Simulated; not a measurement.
# Na2AgHgO2 (element-swapped structure): how the settings move a single-point run

Question: which choices in the input matter for Na2AgHgO2 (element-swapped structure)?

Method: reference: DFT PBE, plane waves, PAW, scalar-relativistic, no spin polarisation.

## (1) The starting structure

It takes space group I4mm (No. 107, tetragonal). Conventional cell: a = 4.296 Å, b = 4.296 Å, c = 10.813 Å, α = 90.00°, β = 90.00°, γ = 90.00°. Hg (site symmetry 4mm) has 2 O at 1.72 to 1.81 Å as nearest neighbours. Around Ag (site symmetry 4mm) lie 1 O at 2.72 Å and 4 Na at 2.94 Å. Na (site symmetry 2mm) is surrounded by 4 O at 2.27 to 2.44 Å. O (site symmetry 4mm) is surrounded by 1 Hg at 1.81 Å and 4 Na at 2.27 Å. Around O (site symmetry 4mm) lie 1 Hg at 1.72 Å and 4 Na at 2.44 Å.

As a file:

```xyz
6
Lattice="0.0000 4.2958 0.0000 4.2958 0.0000 0.0000 2.1479 2.1479 -5.4063" Properties=species:S:1:pos:R:3 pbc="T T T"
Hg    0.0000    0.0000    0.0000
Ag    4.2958    4.2958   -4.5304
Na    4.2958    2.1479   -2.5301
Na    2.1479    4.2958   -2.5301
O     4.2958    4.2958   -1.8057
O     2.1479    2.1479   -3.6871
```

## (2) Baseline

File input.yaml:

```yaml
crystal:
  lattice:
    - [0.0, 4.295819, 0.0]
    - [4.295819, 0.0, 0.0]
    - [2.147909, 2.147909, -5.406259]
  atoms:
    - { symbol: Hg, position: [0.0, 0.0, 0.0] }
    - { symbol: Ag, position: [0.581, 0.581, 0.838] }
    - { symbol: Na, position: [0.266, 0.766, 0.468] }
    - { symbol: Na, position: [0.766, 0.266, 0.468] }
    - { symbol: O, position: [0.833, 0.833, 0.334] }
    - { symbol: O, position: [0.159, 0.159, 0.682] }
  symmetry: { tolerance: 0.0003 }
kpoints:
  mp_grid: { grid: [5, 5, 5], shift: [0, 0, 0] }
magnetization:
  spin_polarized: false
scf:
  occupations: { method: fermi_dirac }
hamiltonian:
  pseudopotentials: { kind: paw }
  xc: pbe
basis:
  ecutwfc: 420
output:
  forces: true
  stress: true
  eigenvalues: true
```

The run is started by

```sh
$ dft run input.yaml --threads 1 --pin off --max-ram 2560MiB --backend cpu --events-out ev --progress --plain --runs-dir out
```

Standard output, cut to the lines that bear on the results:

```text
Warning: RAYON_NUM_THREADS=1 ignored (pool sized by the plan → 1); use --threads N
[...]
Pseudopotentials: kind: paw
Pseudopotential: Hg, paw, valence charge 20, recommended cutoff 420 eV (normal), Hg.paw
Pseudopotential: Ag, paw, valence charge 19, recommended cutoff 420 eV (normal), Ag.paw
Pseudopotential: Na, paw, valence charge 9, recommended cutoff 420 eV (normal), Na.paw
Pseudopotential: O, paw, valence charge 6, recommended cutoff 420 eV (normal), O.paw
Functional definition: PBE
[...]
Crystal: 6 atoms, lattice volume = 99.767 Å³
Basis set: ecut = 420 eV, 1947 PW (Γ), exchange–correlation on 60×60×90 points (8 copies of the dense FFT grid, shifted against one another)
Bands: 42, of which v1, the nominal top of the filled ones, is band 35 counted from 1 (34 counted from 0)
Symmetry: 8 space group operations
Space group: I4mm (ITA 107), of the structure as read, at distance tolerance 1.4e-3 Å
k-points: 18 of 125 (time reversal used)
[...]
SCF iter   1: F=—  HF=-25508.580067 eV  |F-HF|=—  |Δ(HF+E_count)|=         —  Δρ=4.95e-3  dr2=2.33e-2  ethr=1.77e-3  ⟨swp⟩=6.1  Hψ=2933  notcnv=0  defer=2
[...]
SCF iter   8: F=-25508.576632 eV  HF=-25508.576632 eV  |F-HF|=9.23e-9  |Δ(HF+E_count)|=   4.43e-8  Δρ=5.09e-6  dr2=3.09e-8  ethr=1.45e-10  ⟨swp⟩=7.4  Hψ=3334  notcnv=0
[...]
SCF converged after 8 iterations
Free energy (F): -25508.576632 eV
[...]
E sigma→0 (E₀):  -25508.540621 eV
Entropy (-TS):   -0.072023 eV (-12.004 meV/atom)
Fermi energy:    8.932020 eV
[...]
--- Forces (eV/Å), atoms counted from 1 ---
  atom   1  Hg    -0.00000019    -0.00000019    -4.13709610
  atom   2  Ag    -0.00000004    -0.00000004    -0.88065386
  atom   3  Na     0.00000000     0.00000000     0.08052008
  atom   4  Na     0.00000000     0.00000000     0.08052008
  atom   5  O     -0.00000029    -0.00000029    -6.31226565
  atom   6  O      0.00000052     0.00000052    11.16923673
[...]
--- Stress (GPa, compression-positive) ---
        3.128157       0.000000       0.000002
        0.000000       3.128157       0.000002
        0.000002       0.000002      50.289534
  P = ⅓ Tr σ = 18.8486 GPa (188.486 kbar)
--- Band table (eV; the first three rows and the last of 18) ---
[...]
```

Wall time 7.1 s (1 thread of Arm Neoverse V2, shared host); peak memory 0.35 GiB.

## (3) Changed: chi_scale 0.1

Changes to input.yaml since step 2:

```diff
@@ -19,2 +19,3 @@
   occupations: { method: fermi_dirac }
+  initial_density: { chi_scale: 0.1 }
 hamiltonian:
```

The run is started by

```sh
$ dft run input.yaml --threads 1 --pin off --max-ram 2560MiB --backend cpu --events-out ev --progress --plain --runs-dir out
```

Standard output, cut to the lines that bear on the results:

```text
Warning: RAYON_NUM_THREADS=1 ignored (pool sized by the plan → 1); use --threads N
[...]
Pseudopotentials: kind: paw
Pseudopotential: Hg, paw, valence charge 20, recommended cutoff 420 eV (normal), Hg.paw
Pseudopotential: Ag, paw, valence charge 19, recommended cutoff 420 eV (normal), Ag.paw
Pseudopotential: Na, paw, valence charge 9, recommended cutoff 420 eV (normal), Na.paw
Pseudopotential: O, paw, valence charge 6, recommended cutoff 420 eV (normal), O.paw
Functional definition: PBE
[...]
Crystal: 6 atoms, lattice volume = 99.767 Å³
Basis set: ecut = 420 eV, 1947 PW (Γ), exchange–correlation on 60×60×90 points (8 copies of the dense FFT grid, shifted against one another)
Bands: 42, of which v1, the nominal top of the filled ones, is band 35 counted from 1 (34 counted from 0)
Symmetry: 8 space group operations
Space group: I4mm (ITA 107), of the structure as read, at distance tolerance 1.4e-3 Å
[...]
SCF iter  10: F=-25508.576632 eV  HF=-25508.576632 eV  |F-HF|=6.44e-8  |Δ(HF+E_count)|=   1.31e-7  Δρ=9.77e-6  dr2=9.11e-8  ethr=1.45e-10  ⟨swp⟩=9.8  Hψ=3542  notcnv=0
[...]
SCF converged after 10 iterations
Free energy (F): -25508.576632 eV
[...]
E sigma→0 (E₀):  -25508.540619 eV
Entropy (-TS):   -0.072026 eV (-12.004 meV/atom)
Fermi energy:    8.931946 eV
[...]
--- Forces (eV/Å), atoms counted from 1 ---
  atom   1  Hg    -0.00000019    -0.00000019    -4.13723334
  atom   2  Ag    -0.00000004    -0.00000004    -0.88057053
  atom   3  Na     0.00000000     0.00000000     0.08036780
  atom   4  Na     0.00000000     0.00000000     0.08036780
  atom   5  O     -0.00000029    -0.00000029    -6.31213795
  atom   6  O      0.00000052     0.00000052    11.16922957
[...]
--- Stress (GPa, compression-positive) ---
        3.128464       0.000000       0.000002
        0.000000       3.128464       0.000002
        0.000002       0.000002      50.289401
  P = ⅓ Tr σ = 18.8488 GPa (188.488 kbar)
--- Band table (eV; the first three rows and the last of 18) ---
[...]
```

It took 8.6 s on 1 thread of Arm Neoverse V2, shared host; peak memory 0.34 GiB.

With the changed start the energy agrees within 0.5 meV/atom. Cost: 10 SCF cycles against 8.

## (4) Variant: scf.algorithm direct_min

Changes to input.yaml since step 2:

```diff
@@ -19,2 +19,3 @@
   occupations: { method: fermi_dirac }
+  algorithm: direct_min
 hamiltonian:
@@ -28 +29,5 @@
   eigenvalues: true
+  write_density: true
+  write_potential: true
+  elf: true
+  volumetric_format: npy
```

The run is started by

```sh
$ dft run input.yaml --threads 1 --pin off --max-ram 2560MiB --backend cpu --events-out ev --progress --plain --runs-dir out
```

Standard output, cut to the lines that bear on the results:

```text
Warning: RAYON_NUM_THREADS=1 ignored (pool sized by the plan → 1); use --threads N
[...]
Pseudopotentials: kind: paw
Pseudopotential: Hg, paw, valence charge 20, recommended cutoff 420 eV (normal), Hg.paw
Pseudopotential: Ag, paw, valence charge 19, recommended cutoff 420 eV (normal), Ag.paw
Pseudopotential: Na, paw, valence charge 9, recommended cutoff 420 eV (normal), Na.paw
Pseudopotential: O, paw, valence charge 6, recommended cutoff 420 eV (normal), O.paw
Functional definition: PBE
[...]
Crystal: 6 atoms, lattice volume = 99.767 Å³
Basis set: ecut = 420 eV, 1947 PW (Γ), exchange–correlation on 60×60×90 points (8 copies of the dense FFT grid, shifted against one another)
Bands: 42, of which v1, the nominal top of the filled ones, is band 35 counted from 1 (34 counted from 0)
Symmetry: 8 space group operations
Space group: I4mm (ITA 107), of the structure as read, at distance tolerance 1.4e-3 Å
[...]
SCF converged after 6 iterations
Stability not checked: this state was not tested for a lower state beside it, because a direct minimisation reached the state, and no test of it is asked (direct_minimisation; see scf.lower_state_search)
Free energy (F): -25508.576632 eV
[...]
E sigma→0 (E₀):  -25508.540621 eV
Entropy (-TS):   -0.072023 eV (-12.004 meV/atom)
Fermi energy:    8.931944 eV
[...]
--- Forces (eV/Å), atoms counted from 1 ---
  atom   1  Hg    -0.00000019    -0.00000019    -4.13724661
  atom   2  Ag    -0.00000004    -0.00000004    -0.88065135
  atom   3  Na     0.00000000     0.00000000     0.08043436
  atom   4  Na     0.00000000     0.00000000     0.08043436
  atom   5  O     -0.00000029    -0.00000029    -6.31216346
  atom   6  O      0.00000052     0.00000052    11.16921688
[...]
--- Stress (GPa, compression-positive) ---
        3.128197       0.000000       0.000002
        0.000000       3.128197       0.000002
        0.000002       0.000002      50.289172
  P = ⅓ Tr σ = 18.8485 GPa (188.485 kbar)
--- Band table (eV; the first three rows and the last of 18) ---
[...]
```

It took 22 s on 1 thread of Arm Neoverse V2, shared host; peak memory 0.43 GiB.

Same state: the changed solver leaves the energy within 0.5 meV/atom.

## (5) Changing settings: occupations.method cold, occupations.width 0.15

Changes to input.yaml since step 2:

```diff
@@ -18,3 +18,3 @@
 scf:
-  occupations: { method: fermi_dirac }
+  occupations: { method: cold, width: 0.15 }
 hamiltonian:
@@ -28 +28,5 @@
   eigenvalues: true
+  write_density: true
+  write_potential: true
+  elf: true
+  volumetric_format: npy
```

The run is started by

```sh
$ dft run input.yaml --threads 1 --pin off --max-ram 2560MiB --backend cpu --events-out ev --progress --plain --runs-dir out
```

Standard output, cut to the lines that bear on the results:

```text
Warning: RAYON_NUM_THREADS=1 ignored (pool sized by the plan → 1); use --threads N
[...]
Pseudopotentials: kind: paw
Pseudopotential: Hg, paw, valence charge 20, recommended cutoff 420 eV (normal), Hg.paw
Pseudopotential: Ag, paw, valence charge 19, recommended cutoff 420 eV (normal), Ag.paw
Pseudopotential: Na, paw, valence charge 9, recommended cutoff 420 eV (normal), Na.paw
Pseudopotential: O, paw, valence charge 6, recommended cutoff 420 eV (normal), O.paw
Functional definition: PBE
[...]
Crystal: 6 atoms, lattice volume = 99.767 Å³
Basis set: ecut = 420 eV, 1947 PW (Γ), exchange–correlation on 60×60×90 points (8 copies of the dense FFT grid, shifted against one another)
Bands: 42, of which v1, the nominal top of the filled ones, is band 35 counted from 1 (34 counted from 0)
Symmetry: 8 space group operations
Space group: I4mm (ITA 107), of the structure as read, at distance tolerance 1.4e-3 Å
[...]
SCF converged after 8 iterations
Stability not checked: this state was not tested for a lower state beside it, because cold or Methfessel-Paxton smearing, or corrected tetrahedra, fill the levels in a way that the test cannot read (fill_not_monotonic; see scf.lower_state_search)
Free energy (F): -25508.534678 eV
[...]
E sigma→0 (E₀):  -25508.534623 eV
Entropy (-TS):   -0.000166 eV (-0.028 meV/atom)
Fermi energy:    8.910550 eV
[...]
--- Forces (eV/Å), atoms counted from 1 ---
  atom   1  Hg    -0.00000019    -0.00000019    -4.12532547
  atom   2  Ag    -0.00000004    -0.00000004    -0.89160026
  atom   3  Na     0.00000000     0.00000000     0.08319135
  atom   4  Na     0.00000000     0.00000000     0.08319135
  atom   5  O     -0.00000029    -0.00000029    -6.32793606
  atom   6  O      0.00000052     0.00000052    11.17879704
[...]
--- Stress (GPa, compression-positive) ---
        3.024360       0.000000       0.000002
        0.000000       3.024360       0.000002
        0.000002       0.000002      50.149940
  P = ⅓ Tr σ = 18.7329 GPa (187.329 kbar)
--- Band table (eV; the first three rows and the last of 18) ---
[...]
```

Run time: 8.9 s. Hardware: 1 thread of Arm Neoverse V2, shared host; peak memory 0.36 GiB.

Changing the smearing moves the energy by +1.0 meV/atom (σ→0 values).

## (6) Changed: mp_grid.grid [6, 6, 6]

Changes to input.yaml since step 2:

```diff
@@ -14,3 +14,3 @@
 kpoints:
-  mp_grid: { grid: [5, 5, 5], shift: [0, 0, 0] }
+  mp_grid: { grid: [6, 6, 6], shift: [0, 0, 0] }
 magnetization:
```

The run is started by

```sh
$ dft run input.yaml --threads 1 --pin off --max-ram 2560MiB --backend cpu --events-out ev --progress --plain --runs-dir out
```

Standard output, cut to the lines that bear on the results:

```text
Warning: RAYON_NUM_THREADS=1 ignored (pool sized by the plan → 1); use --threads N
[...]
Pseudopotentials: kind: paw
Pseudopotential: Hg, paw, valence charge 20, recommended cutoff 420 eV (normal), Hg.paw
Pseudopotential: Ag, paw, valence charge 19, recommended cutoff 420 eV (normal), Ag.paw
Pseudopotential: Na, paw, valence charge 9, recommended cutoff 420 eV (normal), Na.paw
Pseudopotential: O, paw, valence charge 6, recommended cutoff 420 eV (normal), O.paw
Functional definition: PBE
[...]
Crystal: 6 atoms, lattice volume = 99.767 Å³
Basis set: ecut = 420 eV, 1947 PW (Γ), exchange–correlation on 60×60×90 points (8 copies of the dense FFT grid, shifted against one another)
Bands: 42, of which v1, the nominal top of the filled ones, is band 35 counted from 1 (34 counted from 0)
Symmetry: 8 space group operations
Space group: I4mm (ITA 107), of the structure as read, at distance tolerance 1.4e-3 Å
[...]
SCF iter   8: F=-25508.570825 eV  HF=-25508.570826 eV  |F-HF|=1.19e-8  |Δ(HF+E_count)|=   3.88e-7  Δρ=5.91e-6  dr2=5.34e-8  ethr=1.45e-10  ⟨swp⟩=8.8  Hψ=4949  notcnv=0
[...]
SCF converged after 8 iterations
Free energy (F): -25508.570825 eV
[...]
E sigma→0 (E₀):  -25508.533190 eV
Entropy (-TS):   -0.075270 eV (-12.545 meV/atom)
Fermi energy:    8.960002 eV
[...]
--- Forces (eV/Å), atoms counted from 1 ---
  atom   1  Hg    -0.00000019    -0.00000019    -4.16126783
  atom   2  Ag    -0.00000004    -0.00000004    -0.85696000
  atom   3  Na     0.00000000     0.00000000     0.07728292
  atom   4  Na     0.00000000     0.00000000     0.07728292
  atom   5  O     -0.00000029    -0.00000029    -6.31236591
  atom   6  O      0.00000052     0.00000052    11.17634728
[...]
--- Stress (GPa, compression-positive) ---
        3.247095       0.000000       0.000002
        0.000000       3.247095       0.000002
        0.000002       0.000002      50.404889
  P = ⅓ Tr σ = 18.9664 GPa (189.664 kbar)
--- Band table (eV; the first three rows and the last of 30) ---
[...]
```

It took 10 s on 1 thread of Arm Neoverse V2, shared host; peak memory 0.38 GiB.

Changing the k-point mesh moves the energy by +1.0 meV/atom. The energy is not variational in the mesh, so the sign tells nothing. Cost: 10 s against 7.1 s.

## (7) Comparison

```
                                               run     ending        energy change  pressure (GPa)  gap (eV)  force (eV/Å)  cycles   time
                                         reference  converged                    0            18.8      0.00         11.17       8  7.1 s
                                  1: chi_scale 0.1  converged         0.0 meV/atom            18.8      0.00         11.17      10  8.6 s
                       2: scf.algorithm direct_min  converged         0.0 meV/atom            18.8      0.00         11.17       6   22 s
3: occupations.method cold, occupations.width 0.15  converged  +1.0 meV/atom (σ→0)            18.7      0.00         11.18       8  8.9 s
                         4: mp_grid.grid [6, 6, 6]  converged        +1.0 meV/atom            19.0      0.00         11.18       8   10 s
```

Times don't compare one to one where runs were asked for different outputs or read a saved state (see the inputs); cycles may leave out searches for a lower state.

Residual by cycle in the longest SCF loop of each run; runs are numbered as in the table. The quantity is the density residual dr2, in eV.

```
cycle  reference   run 1    run 2    run 3    run 4
    1     0.0233    7.17   0.0235   0.0256   0.0241
    2    0.00624    1.71  0.00105  0.00636  0.00597
    3    0.00162   0.334   2.0e-4  0.00256  0.00167
    4     3.5e-4   0.047   2.2e-5   7.1e-4   4.5e-4
    5     3.7e-5  0.0146   2.0e-7   6.7e-5   8.7e-5
    6     2.1e-6   0.002   3.1e-9   2.2e-6   3.2e-6
    7     5.9e-7  2.6e-4        -   2.4e-7   4.6e-7
    8     3.1e-8  2.3e-5        -   7.4e-8   5.3e-8
    9          -  1.7e-6        -        -        -
   10          -  9.1e-8        -        -        -
```

**Reading.** The pressure spans 18.7 to 19.0 GPa over the reference and the converged variants. The structure is not at rest: the sound run finds 19 GPa, so these are no properties of the relaxed crystal. 

Caveats on the reference run: it is run without spin, though an odd electron count or open d shells could carry moments; the structure is made up and not relaxed.
